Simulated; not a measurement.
**AcN (CsCl type): how the settings move a single-point run**

How sensitive is a single-point run of AcN (CsCl type) to its settings? A reference run comes first, then five runs with altered input.

Program: an electronic-structure code. Level of theory: reference: DFT r2SCAN, scalar-relativistic, plane waves, PAW. These are calculated values, not measurements.

1 further run of the same task is left out (it didn't finish).

### Step 1. Starting point

Symmetry: Pm-3m, No. 221, cubic system. The conventional cell has a = 3.295 Å, b = 3.295 Å, c = 3.295 Å, α = 90.00°, β = 90.00°, γ = 90.00°. Around Ac (site symmetry m-3m) lie 8 N at 2.85 Å. N (site symmetry m-3m) is surrounded by 8 Ac at 2.85 Å.

Structure file:

```cif
data_structure
_symmetry_space_group_name_H-M 'Pm-3m'
_symmetry_Int_Tables_number 221
_cell_length_a 3.2948
_cell_length_b 3.2948
_cell_length_c 3.2948
_cell_angle_alpha 90.000
_cell_angle_beta 90.000
_cell_angle_gamma 90.000
_cell_volume 35.77
loop_
_atom_site_label
_atom_site_type_symbol
_atom_site_symmetry_multiplicity
_atom_site_Wyckoff_symbol
_atom_site_fract_x
_atom_site_fract_y
_atom_site_fract_z
_atom_site_occupancy
Ac1 Ac 1 a 0.00000 0.00000 0.00000 1
N1 N 1 b 0.50000 0.50000 0.50000 1
```

### Step 2. Reference

The input, input.yaml:

```yaml
crystal:
  lattice:
    - [3.2948424641, 0.0, 0.0]
    - [0.0, 3.2948424641, 0.0]
    - [0.0, 0.0, 3.2948424641]
  atoms:
    - { symbol: Ac, position: [0.0, 0.0, 0.0] }
    - { symbol: "N", position: [0.5, 0.5, 0.5] }
basis:
  ecutwfc: 600
  ecutrho_ratio: 5
kpoints:
  mp_grid: { grid: [10, 10, 10] }
hamiltonian:
  xc: r2scan
scf:
  occupations: { method: gaussian, width: 0.05 }
output:
  forces: true
  stress: true
  eigenvalues: true
```

Command:

```console
$ dft run input.yaml --threads 2 --pin off --max-ram 3072MiB --backend cpu --events-out ev --progress --plain --runs-dir out
```

Excerpt of the output:

```text
[...]
Basis set: ecut = 600 eV, 1213 PW (Γ), exchange–correlation on 120×120×120 points (64 copies of the dense FFT grid, shifted against one another)
[...]
k-points: 56 of 1000
[...]
SCF iter   1: F=—  HF=-16428.562682 eV  |F-HF|=—  |Δ(HF+E_count)|=         —  Δρ=3.52e-2  dr2=2.46e-1  dr2_τ=4.67e-2  ethr=9.49e-4  ⟨swp⟩=1.0  Hψ=8101  notcnv=0
preconditioner: auto → none  [metal: Δε(μ)=0.058 eV  Ē_g=13.387 eV  σ=0.050 eV  W_gap=0.49  n_scr=6 (ndim 8)  ℏωp=23.2 eV  f_vac=0.000  D(μ)=0.32/eV (n_scr^D=0)  sad-step TF]
SCF iter   2: F=—  HF=-16428.883905 eV  |F-HF|=—  |Δ(HF+E_count)|=   3.21e-1  Δρ=2.33e-2  dr2=1.79e-1  dr2_τ=5.10e-3  ethr=9.44e-4  ⟨swp⟩=2.5  Hψ=1599  notcnv=0
[...]
SCF iter   8: F=—  HF=-16428.948741 eV  |F-HF|=—  |Δ(HF+E_count)|=   4.69e-6  Δρ=2.34e-5  dr2=2.94e-7  dr2_τ=4.57e-9  ethr=5.60e-8  ⟨swp⟩=2.0  Hψ=1140  notcnv=0
SCF iter   9: F=-16428.948741 eV  HF=-16428.948741 eV  |F-HF|=1.61e-9  |Δ(HF+E_count)|=   1.23e-8  Δρ=3.64e-6  dr2=2.92e-9  dr2_τ=2.01e-10  ethr=3.85e-10  ⟨swp⟩=7.6  Hψ=5391  notcnv=0
[...]
SCF converged after 9 iterations
Free energy (F): -16428.948741 eV
[...]
E sigma→0 (E₀):  -16428.948544 eV
[...]
Fermi energy:    17.283819 eV
[...]
  P = ⅓ Tr σ = 0.0458 GPa (0.458 kbar)
[...]
```

Run time: 8.6 s. Hardware: 2 threads of Arm Neoverse N1, shared host; peak memory 0.5 GiB.

### Step 3. Changed: accuracy low

input.yaml, as its differences from that of step 2:

```diff
@@ -20,2 +20,2 @@
   stress: true
-  eigenvalues: true
+accuracy: low
```

Command:

```console
$ dft run input.yaml --threads 2 --pin off --max-ram 3072MiB --backend cpu --events-out ev --progress --plain --runs-dir out
```

Output:

```text
settings of this run that can trade accuracy for cost: accuracy: low. Do not mix this run's numbers with those of runs without the same settings; the input reference describes each key
Warning: RAYON_NUM_THREADS=2 ignored (pool sized by the plan → 2); use --threads N
Engine: dft, aarch64-unknown-linux-gnu
Pseudopotentials: kind: paw
Pseudopotential: Ac, paw, valence charge 21, recommended cutoff 590 eV (normal), Ac.paw
Pseudopotential: N, paw, valence charge 5, recommended cutoff 500 eV (meta_gga), N.paw
Functional definition: r2SCAN
  parameter k0 = 0.174
  parameter k1 = 0.065
  parameter a1 = 4.9479
  exchange = r2scan_x(k0 = k0, k1 = k1, a1 = a1)
  correlation = r2scan_c
Crystal: 2 atoms, lattice volume = 35.769 Å³
Basis set: ecut = 600 eV, 1213 PW (Γ), exchange–correlation on 90×90×90 points (27 copies of the dense FFT grid, shifted against one another)
Bands: 17, of which v1, the nominal top of the filled ones, is band 13 counted from 1 (12 counted from 0)
Symmetry: 48 space group operations
Space group: Pm-3m (ITA 221), of the structure as read, at distance tolerance 3.3e-5 Å
k-points: 56 of 1000
Non-local potential: Ac, projectors of the file, l = 0: 3, l = 1: 3, l = 2: 3, l = 3: 3
Non-local potential: N, projectors of the file, l = 0: 2, l = 1: 2, l = 2: 1
PAW form: soft (Blöchl's): semilocal exchange-correlation on the pseudo side does not see the compensation charge
PAW frozen core: Ac, regenerated for the run's functional (the file was generated under x = pbe(κ = 0.804, μ = 0.2195149727645171), c = pbe(β = 0.06672455060314922))
PAW frozen core: N, regenerated for the run's functional (the file was generated under x = pbe(κ = 0.804, μ = 0.2195149727645171), c = pbe(β = 0.06672455060314922))
PAW one-centre angular grid: Ac, 590 points (default); XC on 224 Gauss nodes
PAW one-centre angular grid: N, 302 points (default); XC on 160 Gauss nodes
Initial density: superposition of atomic densities (chi_scale 0.1, normalization cell, long waves kept (reshape's long-wave potential 0.00 eV rms))
Initial wavefunctions: pseudopotential atomic-orbital guess
Functional: x = r2scan, c = r2scan; τ floored in thin density (d = 2e-4 eV/Å³)
iter 1 solved again at ethr=9.49e-4 eV; its pass at ethr=3.10e-3 eV (dr2=2.47e-1 eV) is discarded
SCF iter   1: F=—  HF=-16428.562652 eV  |F-HF|=—  |Δ(HF+E_count)|=         —  Δρ=3.52e-2  dr2=2.46e-1  dr2_τ=4.67e-2  ethr=9.49e-4  ⟨swp⟩=1.0  Hψ=8101  notcnv=0
preconditioner: auto → none  [metal: Δε(μ)=0.058 eV  Ē_g=13.387 eV  σ=0.050 eV  W_gap=0.49  n_scr=6 (ndim 8)  ℏωp=23.2 eV  f_vac=0.000  D(μ)=0.32/eV (n_scr^D=0)  sad-step TF]
SCF iter   2: F=—  HF=-16428.883886 eV  |F-HF|=—  |Δ(HF+E_count)|=   3.21e-1  Δρ=2.33e-2  dr2=1.79e-1  dr2_τ=5.10e-3  ethr=9.44e-4  ⟨swp⟩=2.5  Hψ=1599  notcnv=0
SCF iter   3: F=—  HF=-16429.024292 eV  |F-HF|=—  |Δ(HF+E_count)|=   1.40e-1  Δρ=3.23e-2  dr2=4.34e-1  dr2_τ=4.02e-2  ethr=6.89e-4  ⟨swp⟩=3.7  Hψ=1812  notcnv=0  recentre
SCF iter   4: F=—  HF=-16428.934731 eV  |F-HF|=—  |Δ(HF+E_count)|=   8.96e-2  Δρ=1.23e-2  dr2=2.75e-2  dr2_τ=2.07e-3  ethr=6.89e-4  ⟨swp⟩=2.8  Hψ=1710  notcnv=0
SCF iter   5: F=—  HF=-16428.948869 eV  |F-HF|=—  |Δ(HF+E_count)|=   1.41e-2  Δρ=1.68e-3  dr2=1.43e-3  dr2_τ=6.85e-5  ethr=1.06e-4  ⟨swp⟩=2.2  Hψ=1683  notcnv=0
SCF iter   6: F=—  HF=-16428.948742 eV  |F-HF|=—  |Δ(HF+E_count)|=   1.27e-4  Δρ=5.12e-4  dr2=1.45e-4  dr2_τ=7.26e-6  ethr=5.51e-6  ⟨swp⟩=2.0  Hψ=1174  notcnv=0
SCF iter   7: F=—  HF=-16428.948728 eV  |F-HF|=—  |Δ(HF+E_count)|=   1.35e-5  Δρ=1.57e-4  dr2=1.46e-5  dr2_τ=2.32e-7  ethr=5.58e-7  ⟨swp⟩=2.0  Hψ=1127  notcnv=0
SCF iter   8: F=—  HF=-16428.948729 eV  |F-HF|=—  |Δ(HF+E_count)|=   6.62e-7  Δρ=2.34e-5  dr2=2.94e-7  dr2_τ=4.56e-9  ethr=5.60e-8  ⟨swp⟩=2.0  Hψ=1139  notcnv=0
SCF iter   9: F=-16428.948729 eV  HF=-16428.948729 eV  |F-HF|=1.62e-9  |Δ(HF+E_count)|=   1.25e-8  Δρ=3.64e-6  dr2=2.91e-9  dr2_τ=2.00e-10  ethr=3.85e-10  ⟨swp⟩=5.5  Hψ=3847  notcnv=0
SCF 1 converged in 9 iterations: F = -16428.948729 eV  dr2 = 2.91e-9
SCF converged after 9 iterations
Free energy (F): -16428.948729 eV
Harris-Foulkes:  -16428.948729 eV  (|F-HF|=1.62e-9)
Internal energy: -16428.948335 eV  (E = F + TS)
E sigma→0 (E₀):  -16428.948532 eV
Entropy (-TS):   -0.000394 eV (-0.197 meV/atom)
Fermi energy:    17.283831 eV
--- Per-component energies (eV) ---
  E_band       = -496.481995
  E_kinetic    = 529.036435
  E_local      = -2892.905475  (includes V_loc(G=0)·N_el)
  E_nonlocal   = 673.718858
  E_hartree    = 985.488407
  E_xc         = -665.914026
  E_vxc        = -337.373171  (∫ρ·V_xc dr)
  E_paw        = -11801.467855  (= ΣΔE_a)
  E_vpaw       = -460.673993  (= ΣTr[D̂ρ^β])
  E_aug_tail   = 0.000676  (compensation charges beyond the density's cutoff)
  E_vtau       = 20.738323  (kinetic-family band-sum trace: ∫τ·v_τ [+ j·A + Jᵃ·Aᵃ] dr)
  E_ewald      = -3257.200787
  E_core_change = 0.295431  (= ΣΔE_core)
  E_smearing   = -0.000394  (= −TS)
  E_closure    = 0.000000  (closes the sum)
  Σ components = -16428.948729   (vs F -16428.948729, Δ=0.00e0)
--- Forces (eV/Å), atoms counted from 1 ---
  atom   1  Ac    -0.00000000     0.00000000     0.00000000
  atom   2  N      0.00000000    -0.00000000     0.00000000
  max |Σ_I F_I| component: 3.09e-30 eV/Å
--- Stress (GPa, compression-positive) ---
        0.045908      -0.000000       0.000000
        0.000000       0.045908       0.000000
        0.000000       0.000000       0.045908
  P = ⅓ Tr σ = 0.0459 GPa (0.459 kbar)
settings of this run that can trade accuracy for cost: accuracy: low. Do not mix this run's numbers with those of runs without the same settings; the input reference describes each key
```

Run time: 7.8 s. Hardware: 2 threads of Arm Neoverse N1, shared host; peak memory 0.43 GiB.

Changing the accuracy level hardly moves the energy: 0.0 meV/atom.

### Step 4. Changed: chi_scale 0.3

input.yaml, as its differences from that of step 2:

```diff
@@ -17,2 +17,3 @@
   occupations: { method: gaussian, width: 0.05 }
+  initial_density: { chi_scale: 0.3 }
 output:
@@ -20,2 +21 @@
   stress: true
-  eigenvalues: true
```

Command:

```console
$ dft run input.yaml --threads 2 --pin off --max-ram 3072MiB --backend cpu --events-out ev --progress --plain --runs-dir out
```

Output:

```text
Warning: RAYON_NUM_THREADS=2 ignored (pool sized by the plan → 2); use --threads N
Engine: dft, aarch64-unknown-linux-gnu
Pseudopotentials: kind: paw
Pseudopotential: Ac, paw, valence charge 21, recommended cutoff 590 eV (normal), Ac.paw
Pseudopotential: N, paw, valence charge 5, recommended cutoff 500 eV (meta_gga), N.paw
Functional definition: r2SCAN
  parameter k0 = 0.174
  parameter k1 = 0.065
  parameter a1 = 4.9479
  exchange = r2scan_x(k0 = k0, k1 = k1, a1 = a1)
  correlation = r2scan_c
Crystal: 2 atoms, lattice volume = 35.769 Å³
Basis set: ecut = 600 eV, 1213 PW (Γ), exchange–correlation on 120×120×120 points (64 copies of the dense FFT grid, shifted against one another)
Bands: 17, of which v1, the nominal top of the filled ones, is band 13 counted from 1 (12 counted from 0)
Symmetry: 48 space group operations
Space group: Pm-3m (ITA 221), of the structure as read, at distance tolerance 3.3e-5 Å
k-points: 56 of 1000
Non-local potential: Ac, projectors of the file, l = 0: 3, l = 1: 3, l = 2: 3, l = 3: 3
Non-local potential: N, projectors of the file, l = 0: 2, l = 1: 2, l = 2: 1
PAW form: soft (Blöchl's): semilocal exchange-correlation on the pseudo side does not see the compensation charge
PAW frozen core: Ac, regenerated for the run's functional (the file was generated under x = pbe(κ = 0.804, μ = 0.2195149727645171), c = pbe(β = 0.06672455060314922))
PAW frozen core: N, regenerated for the run's functional (the file was generated under x = pbe(κ = 0.804, μ = 0.2195149727645171), c = pbe(β = 0.06672455060314922))
PAW one-centre angular grid: Ac, 590 points (default); XC on 224 Gauss nodes
PAW one-centre angular grid: N, 302 points (default); XC on 160 Gauss nodes
Initial density: superposition of atomic densities (chi_scale 0.3, normalization cell, long waves kept (reshape's long-wave potential 0.00 eV rms))
Initial wavefunctions: pseudopotential atomic-orbital guess
Functional: x = r2scan, c = r2scan; τ floored in thin density (d = 2e-4 eV/Å³)
SCF iter   1: F=—  HF=-16441.916712 eV  |F-HF|=—  |Δ(HF+E_count)|=         —  Δρ=3.50e-1  dr2=7.29e1  dr2_τ=1.95e0  ethr=3.10e-3  ⟨swp⟩=11.1  Hψ=7488  notcnv=0
preconditioner: auto → none  [metal: Δε(μ)=0.002 eV  Ē_g=11.573 eV  σ=0.050 eV  W_gap=0.02  n_scr=6 (ndim 8)  ℏωp=23.2 eV  f_vac=0.000  D(μ)=1.65/eV (n_scr^D=18)  sad-step TF]
SCF iter   2: F=—  HF=-16428.490551 eV  |F-HF|=—  |Δ(HF+E_count)|=    1.34e1  Δρ=5.73e-2  dr2=7.06e-1  dr2_τ=2.15e0  ethr=3.10e-3  ⟨swp⟩=4.3  Hψ=2757  notcnv=0  defer=6
SCF iter   3: F=—  HF=-16428.857911 eV  |F-HF|=—  |Δ(HF+E_count)|=   3.67e-1  Δρ=2.58e-2  dr2=1.22e-1  dr2_τ=5.90e-3  ethr=2.72e-3  ⟨swp⟩=3.2  Hψ=1988  notcnv=0  defer=2
SCF iter   4: F=—  HF=-16428.941684 eV  |F-HF|=—  |Δ(HF+E_count)|=   8.38e-2  Δρ=5.03e-3  dr2=8.18e-3  dr2_τ=5.95e-4  ethr=4.70e-4  ⟨swp⟩=2.6  Hψ=1892  notcnv=0  defer=2
SCF iter   5: F=—  HF=-16428.948522 eV  |F-HF|=—  |Δ(HF+E_count)|=   6.84e-3  Δρ=1.34e-3  dr2=3.88e-4  dr2_τ=2.49e-5  ethr=3.14e-5  ⟨swp⟩=2.2  Hψ=1423  notcnv=0  defer=4
SCF iter   6: F=—  HF=-16428.948744 eV  |F-HF|=—  |Δ(HF+E_count)|=   2.23e-4  Δρ=1.51e-4  dr2=1.29e-5  dr2_τ=4.49e-7  ethr=1.49e-6  ⟨swp⟩=2.1  Hψ=1407  notcnv=0  defer=2
SCF iter   7: F=—  HF=-16428.948741 eV  |F-HF|=—  |Δ(HF+E_count)|=   3.07e-6  Δρ=3.96e-5  dr2=7.79e-7  dr2_τ=2.81e-8  ethr=4.95e-8  ⟨swp⟩=2.2  Hψ=1283  notcnv=0  defer=2
SCF iter   8: F=-16428.948741 eV  HF=-16428.948741 eV  |F-HF|=2.15e-9  |Δ(HF+E_count)|=   4.37e-8  Δρ=4.58e-6  dr2=4.97e-9  dr2_τ=8.75e-10  ethr=3.85e-10  ⟨swp⟩=6.0  Hψ=3951  notcnv=0
SCF 1 converged in 8 iterations: F = -16428.948741 eV  dr2 = 4.97e-9
SCF converged after 8 iterations
Free energy (F): -16428.948741 eV
Harris-Foulkes:  -16428.948741 eV  (|F-HF|=2.15e-9)
Internal energy: -16428.948348 eV  (E = F + TS)
E sigma→0 (E₀):  -16428.948544 eV
Entropy (-TS):   -0.000394 eV (-0.197 meV/atom)
Fermi energy:    17.283824 eV
--- Per-component energies (eV) ---
  E_band       = -496.482871
  E_kinetic    = 529.036512
  E_local      = -2892.906381  (includes V_loc(G=0)·N_el)
  E_nonlocal   = 673.719175
  E_hartree    = 985.488987
  E_xc         = -665.914053
  E_vxc        = -337.373198  (∫ρ·V_xc dr)
  E_paw        = -11801.467908  (= ΣΔE_a)
  E_vpaw       = -460.673996  (= ΣTr[D̂ρ^β])
  E_aug_tail   = 0.000676  (compensation charges beyond the density's cutoff)
  E_vtau       = 20.738333  (kinetic-family band-sum trace: ∫τ·v_τ [+ j·A + Jᵃ·Aᵃ] dr)
  E_ewald      = -3257.200787
  E_core_change = 0.295431  (= ΣΔE_core)
  E_smearing   = -0.000394  (= −TS)
  E_closure    = 0.000000  (closes the sum)
  Σ components = -16428.948741   (vs F -16428.948741, Δ=0.00e0)
--- Forces (eV/Å), atoms counted from 1 ---
  atom   1  Ac    -0.00000000     0.00000000     0.00000000
  atom   2  N      0.00000000    -0.00000000     0.00000000
  max |Σ_I F_I| component: 4.34e-30 eV/Å
--- Stress (GPa, compression-positive) ---
        0.045779      -0.000000       0.000000
       -0.000000       0.045779       0.000000
        0.000000      -0.000000       0.045779
  P = ⅓ Tr σ = 0.0458 GPa (0.458 kbar)
```

Wall time 8 s (2 threads of Arm Neoverse N1, shared host); peak memory 0.49 GiB.

Same state: the changed start leaves the energy within 0.5 meV/atom. Cost: 8 SCF cycles against 9.

### Step 5. Changing settings: ecutwfc 250 eV, occupations.method tetrahedron, width left out

input.yaml, as its differences from that of step 2:

```diff
@@ -9,3 +9,3 @@
 basis:
-  ecutwfc: 600
+  ecutwfc: "250 eV"
   ecutrho_ratio: 5
@@ -16,3 +16,3 @@
 scf:
-  occupations: { method: gaussian, width: 0.05 }
+  occupations: { method: tetrahedron }
 output:
@@ -20,2 +20 @@
   stress: true
-  eigenvalues: true
```

Command:

```console
$ dft run input.yaml --threads 2 --pin off --max-ram 3072MiB --backend cpu --events-out ev --progress --plain --runs-dir out
```

Output:

```text
Warning: output.forces, output.stress, relax.cell or npt_langevin: where a Kohn–Sham band that disperses or a degenerate level is filled in part under the method tetrahedron, the forces or the stress that this run publishes need not agree with its energy (scf.occupations.method in the input reference, under Limitations); prefer a smearing scheme for the forces or the stress
Warning: basis.ecutwfc = 250 eV is below the records' recommended 590 eV, and the density's cutoff is lower with it unless basis.ecutrho_ratio is high enough to keep the records' density cutoff: compare with a run at a higher cutoff
Warning: basis.ecutrho_ratio = 5 (ecutrho = 1250 eV) is below the records' recommended 2950 eV
Warning: RAYON_NUM_THREADS=2 ignored (pool sized by the plan → 2); use --threads N
Engine: dft, aarch64-unknown-linux-gnu
Pseudopotentials: kind: paw
Pseudopotential: Ac, paw, valence charge 21, recommended cutoff 590 eV (normal), Ac.paw
Pseudopotential: N, paw, valence charge 5, recommended cutoff 500 eV (meta_gga), N.paw
Functional definition: r2SCAN
  parameter k0 = 0.174
  parameter k1 = 0.065
  parameter a1 = 4.9479
  exchange = r2scan_x(k0 = k0, k1 = k1, a1 = a1)
  correlation = r2scan_c
Crystal: 2 atoms, lattice volume = 35.769 Å³
Basis set: ecut = 250 eV, 341 PW (Γ), exchange–correlation on 80×80×80 points (64 copies of the dense FFT grid, shifted against one another)
Bands: 17, of which v1, the nominal top of the filled ones, is band 13 counted from 1 (12 counted from 0)
Symmetry: 48 space group operations
Space group: Pm-3m (ITA 221), of the structure as read, at distance tolerance 3.3e-5 Å
k-points: 56 of 1000
Non-local potential: Ac, projectors of the file, l = 0: 3, l = 1: 3, l = 2: 3, l = 3: 3
Non-local potential: N, projectors of the file, l = 0: 2, l = 1: 2, l = 2: 1
PAW form: soft (Blöchl's): semilocal exchange-correlation on the pseudo side does not see the compensation charge
PAW frozen core: Ac, regenerated for the run's functional (the file was generated under x = pbe(κ = 0.804, μ = 0.2195149727645171), c = pbe(β = 0.06672455060314922))
PAW frozen core: N, regenerated for the run's functional (the file was generated under x = pbe(κ = 0.804, μ = 0.2195149727645171), c = pbe(β = 0.06672455060314922))
PAW one-centre angular grid: Ac, 590 points (default); XC on 224 Gauss nodes
PAW one-centre angular grid: N, 302 points (default); XC on 160 Gauss nodes
Initial density: superposition of atomic densities (chi_scale 0.1, normalization cell, long waves kept (reshape's long-wave potential 0.00 eV rms))
Initial wavefunctions: pseudopotential atomic-orbital guess
Functional: x = r2scan, c = r2scan; τ floored in thin density (d = 2e-4 eV/Å³)
SCF iter   1: F=—  HF=-16410.602510 eV  |F-HF|=—  |Δ(HF+E_count)|=         —  Δρ=1.51e-1  dr2=2.52e0  dr2_τ=2.76e-1  ethr=3.10e-3  ⟨swp⟩=8.1  Hψ=5802  notcnv=0
preconditioner: auto → none  [metal: no gap  n_scr=6 (ndim 8)  ℏωp=23.2 eV  f_vac=0.116  sad-step TF]
SCF iter   2: F=—  HF=-16410.000197 eV  |F-HF|=—  |Δ(HF+E_count)|=   6.02e-1  Δρ=7.74e-2  dr2=8.01e-1  dr2_τ=4.55e-2  ethr=3.10e-3  ⟨swp⟩=2.0  Hψ=2347  notcnv=0
SCF iter   3: F=—  HF=-16410.241250 eV  |F-HF|=—  |Δ(HF+E_count)|=   2.41e-1  Δρ=6.53e-2  dr2=2.09e0  dr2_τ=1.67e-1  ethr=3.08e-3  ⟨swp⟩=3.4  Hψ=2341  notcnv=0  recentre
SCF iter   4: F=—  HF=-16409.822955 eV  |F-HF|=—  |Δ(HF+E_count)|=   4.18e-1  Δρ=6.79e-3  dr2=8.99e-3  dr2_τ=1.12e-3  ethr=3.08e-3  ⟨swp⟩=2.3  Hψ=1857  notcnv=0
SCF iter   5: F=—  HF=-16409.829237 eV  |F-HF|=—  |Δ(HF+E_count)|=   6.28e-3  Δρ=2.47e-3  dr2=2.32e-3  dr2_τ=2.23e-4  ethr=3.46e-5  ⟨swp⟩=2.5  Hψ=1537  notcnv=0
SCF iter   6: F=—  HF=-16409.828941 eV  |F-HF|=—  |Δ(HF+E_count)|=   2.96e-4  Δρ=8.55e-4  dr2=3.06e-4  dr2_τ=1.15e-5  ethr=8.92e-6  ⟨swp⟩=2.0  Hψ=1305  notcnv=0
SCF iter   7: F=—  HF=-16409.828889 eV  |F-HF|=—  |Δ(HF+E_count)|=   5.17e-5  Δρ=1.72e-4  dr2=1.50e-5  dr2_τ=5.03e-7  ethr=1.18e-6  ⟨swp⟩=2.1  Hψ=1355  notcnv=0
SCF iter   8: F=—  HF=-16409.828886 eV  |F-HF|=—  |Δ(HF+E_count)|=   3.46e-6  Δρ=1.75e-5  dr2=1.76e-7  dr2_τ=3.96e-9  ethr=5.78e-8  ⟨swp⟩=2.3  Hψ=1374  notcnv=0
SCF iter   9: F=-16409.828886 eV  HF=-16409.828886 eV  |F-HF|=2.91e-11  |Δ(HF+E_count)|=   6.44e-8  Δρ=8.34e-7  dr2=6.36e-11  dr2_τ=1.35e-11  ethr=3.85e-10  ⟨swp⟩=4.2  Hψ=3015  notcnv=0
SCF 1 converged in 9 iterations: F = -16409.828886 eV  dr2 = 6.36e-11
SCF converged after 9 iterations
Stability not checked: this state was not tested for a lower state beside it, because cold or Methfessel-Paxton smearing, or corrected tetrahedra, fill the levels in a way that the test cannot read (fill_not_monotonic; see scf.lower_state_search)
Free energy (F): -16409.828886 eV
Harris-Foulkes:  -16409.828886 eV  (|F-HF|=2.91e-11)
Internal energy: -16409.828716 eV  (E = F + TS)
E sigma→0 (E₀):  -16409.828886 eV
Entropy (-TS):   -0.000169 eV (-0.085 meV/atom)
Fermi energy:    17.380762 eV
--- Per-component energies (eV) ---
  E_band       = -513.009689
  E_kinetic    = 568.387315
  E_local      = -2885.716173  (includes V_loc(G=0)·N_el)
  E_nonlocal   = 658.563645
  E_hartree    = 950.681925
  E_xc         = -673.026821
  E_vxc        = -347.646809  (∫ρ·V_xc dr)
  E_paw        = -11774.477848  (= ΣΔE_a)
  E_vpaw       = -432.718785  (= ΣTr[D̂ρ^β])
  E_aug_tail   = 2.664596  (compensation charges beyond the density's cutoff)
  E_vtau       = 22.092772  (kinetic-family band-sum trace: ∫τ·v_τ [+ j·A + Jᵃ·Aᵃ] dr)
  E_ewald      = -3257.200787
  E_core_change = 0.295431  (= ΣΔE_core)
  E_smearing   = -0.000169  (= −TS)
  E_closure    = -0.000000  (closes the sum)
  Σ components = -16409.828886   (vs F -16409.828886, Δ=0.00e0)
--- Forces (eV/Å), atoms counted from 1 ---
  atom   1  Ac    -0.00000000     0.00000000     0.00000000
  atom   2  N     -0.00000000    -0.00000000     0.00000000
  max |Σ_I F_I| component: 3.16e-30 eV/Å
--- Stress (GPa, compression-positive) ---
       -1.465197       0.000000       0.000000
        0.000000      -1.465197       0.000000
        0.000000       0.000000      -1.465197
  P = ⅓ Tr σ = -1.4652 GPa (-14.652 kbar)
--- Band table (eV; the first three rows and the last of 56) ---
  k-point 0: bands = ["-59.8521", "-59.8521", "-59.3472", "-59.3472", "-59.3472", "-19.2982", "3.1348", "3.1348", "3.1348", "3.8475", "17.1997", "17.1997", "17.4323", "17.4323", "17.4323", "21.6564", "24.3219"]
  k-point 1: bands = ["-59.3701", "-59.3011", "-59.1888", "-58.9920", "-58.9920", "-19.2503", "2.4021", "3.2047", "3.2047", "4.4318", "16.7507", "17.3117", "17.3486", "17.3486", "17.9175", "22.2987", "24.4905"]
  k-point 2: bands = ["-59.4599", "-59.1909", "-59.1499", "-59.1499", "-58.9564", "-19.1827", "1.3234", "3.2992", "3.2992", "5.0822", "15.7153", "17.0340", "17.0340", "17.5355", "19.3011", "23.5689", "23.7362"]
  k-point 55: bands = ["-58.9748", "-58.9748", "-58.5826", "-58.5826", "-58.5826", "-18.4636", "1.2584", "1.2584", "1.2584", "4.8076", "13.1850", "13.1850", "13.1850", "25.0460", "25.0460", "25.0460", "25.9569"]
```

Run time: 2.6 s. Hardware: 2 threads of Arm Neoverse N1, shared host; peak memory 0.31 GiB.

Changing the cutoff and smearing moves the energy by +9.56 eV/atom (σ→0 values), and the pressure goes from 0.0 to -1.5 GPa. More than one kind of setting changed, and this run alone doesn't tell their shares apart. The log warns that the cutoff is under what these potentials recommend, so the shift holds truncation error. Cost: 2.6 s against 8.6 s. These settings are too coarse to quote as the system's properties.

(Part 1 of 2 ends here.)
